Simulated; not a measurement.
# C2H4OSn: energies of removing a hydrogen in Python

Aim: energies of removing a hydrogen, for C2H4OSn, run from a script. SMILES: [SnH3][C]1=CO1.

All numbers are computed with an electronic-structure code through its Python package. Level of theory: r2SCAN+D4/def2-SVP.

### 1 The system

Bond lengths: Sn1–C2 2.055 Å, C2–C3 1.350 Å, C2–O4 1.425 Å, C3–O4 1.468 Å, Sn1–H5 1.793 Å, Sn1–H6 1.796 Å, Sn1–H7 1.767 Å, C3–H8 1.033 Å. Angles: Sn1–C2–C3 149.0°, Sn1–C2–O4 147.2°, C3–C2–O4 63.8°, C2–Sn1–H5 110.7°, C2–Sn1–H6 110.9°, C2–Sn1–H7 111.8°, H5–Sn1–H6 107.0°, H5–Sn1–H7 108.6°, H6–Sn1–H7 107.7°, C2–C3–O4 60.6°, C2–C3–H8 153.8°, O4–C3–H8 145.5°, C2–O4–C3 55.6°.

The script reads c2h4osn.xyz:

```xyz
8

Sn   -0.34250    1.18030   -0.43060
C     0.46670   -0.54830    0.33050
C     0.36030   -1.87540    0.55580
O     1.57290   -1.16680    0.98220
H    -1.40880    0.81890   -1.82580
H    -1.35300    2.01120    0.79990
H     0.90680    2.31540   -0.95420
H    -0.11020   -2.79250    0.48630
```

### 2 Script

Input file c2h4osn_bde.py:

```python
"""Cost of removing each kind of hydrogen from C2H4OSn, fragments frozen."""

import dft as az

config = {
    "basis_set": "def2-SVP",
    "functional": "r2SCAN",
    "dispersion": "d4",
}


def single_point(molecule, charge=0, unpaired=0):
    calc = (
        molecule.calculation()
        .basis(gaussian=config["basis_set"])
        .functional(config["functional"], dispersion=config["dispersion"])
    )
    if charge:
        calc = calc.charge(charge)
    if unpaired:
        calc = calc.spin("collinear", total=unpaired)
    report = calc.run(threads=1, backend="cpu").report
    if report["published_state_doubts"]:
        print("  doubts:", report["published_state_doubts"])
    return report["free_energy_ev"]

def without(molecule, index):
    rest = az.Crystal.molecule()
    for i, site in enumerate(molecule.cartesian_sites):
        if i != index:
            rest = rest.atom(site.symbol, site.position_ang)
    return rest

c2h4osn = az.Crystal.molecule_from_extxyz("c2h4osn.xyz")

whole = single_point(c2h4osn, 0)
hydrogen = single_point(az.Crystal.molecule().atom("H", (0, 0, 0)), 0, 1)
print(f"E(molecule) = {whole:.5f} eV, E(H) = {hydrogen:.5f} eV")
for index in [6, 7]:
    radical = single_point(without(c2h4osn, index), 0, 1)
    print(f"H{index}: homolysis {(radical + hydrogen - whole):.3f} eV")
    anion = single_point(without(c2h4osn, index), -1)
    print(f"H{index}: loss of a proton {(anion - whole):.3f} eV")
```

### 3 Running it

Run with:

```
> python c2h4osn_bde.py
```

Log:

```text
E(molecule) = -10008.37857 eV, E(H) = -13.58417 eV
H6: homolysis 3.084 eV
H6: loss of a proton 15.392 eV
H7: homolysis 3.281 eV
H7: loss of a proton 15.720 eV
```

It took 38 s on 1 thread of Arm Neoverse V1, shared host; peak memory 0.24 GiB.

### 4 What the script built

Run 6 starts from these 7 atoms:

```xyz
7

Sn   -0.343    1.180   -0.431
C     0.467   -0.548    0.331
C     0.360   -1.875    0.556
O     1.573   -1.167    0.982
H    -1.409    0.819   -1.826
H    -1.353    2.011    0.800
H     0.907    2.315   -0.954
```

### 5 The runs side by side

The 6 runs, in the order started:

| run | system | unpaired or total moment | energy (eV) | <S²> | SCF cycles | CPU time (s) |
| --- | --- | --- | --- | --- | --- | --- |
| 1 | C2H4OSn | not set | -10008.3786 | 0.00 | 19 | 4.8 |
| 2 | H | 1 | -13.5842 | 0.75 | 5 | 0.29 |
| 3 | C2H3OSn | 1 | -9991.7106 | 0.93 | 37 | 14 |
| 4 | C2H3OSn, charge -1 | not set | -9992.9865 | 0.00 | 18 | 4.4 |
| 5 | C2H3OSn | 1 | -9991.5136 | 0.76 | 25 | 10 |
| 6 | C2H3OSn, charge -1 | not set | -9992.6589 | 0.00 | 17 | 4.1 |

Totals carry meaning only in balanced differences at one level of theory.

### 6 Summary of results

```
                                              quantity                          value
weakest bond to hydrogen among those tried (homolysis)  H6 (counted from 0), 3.084 eV
            easiest loss of a proton among those tried                  H6, 15.392 eV
                                         runs compared                              6
```

**Reading.** The fragments aren't relaxed and zero-point energy is left out, so these aren't bond dissociation enthalpies. Losing a bare proton in the gas phase costs far more than homolysis, as charges must be parted. All 6 runs converged, in 5 to 37 cycles. Caveats:
- Total energies depend on the basis set; only differences at equal settings carry meaning.
- The geometry is a force-field or estimated start, not a minimum of this method, and the basis set is short of its limit. All parts are taken at fixed geometry, without zero-point energy.
- def2 sets replace the cores of elements past krypton by effective core potentials.
- The expectation value of S² is noticeably off S(S+1) in at least one run, so that state is spin-contaminated.
- The spin-orbit lowering of heavy atoms is left out.
- Anions want diffuse functions, which this basis lacks.
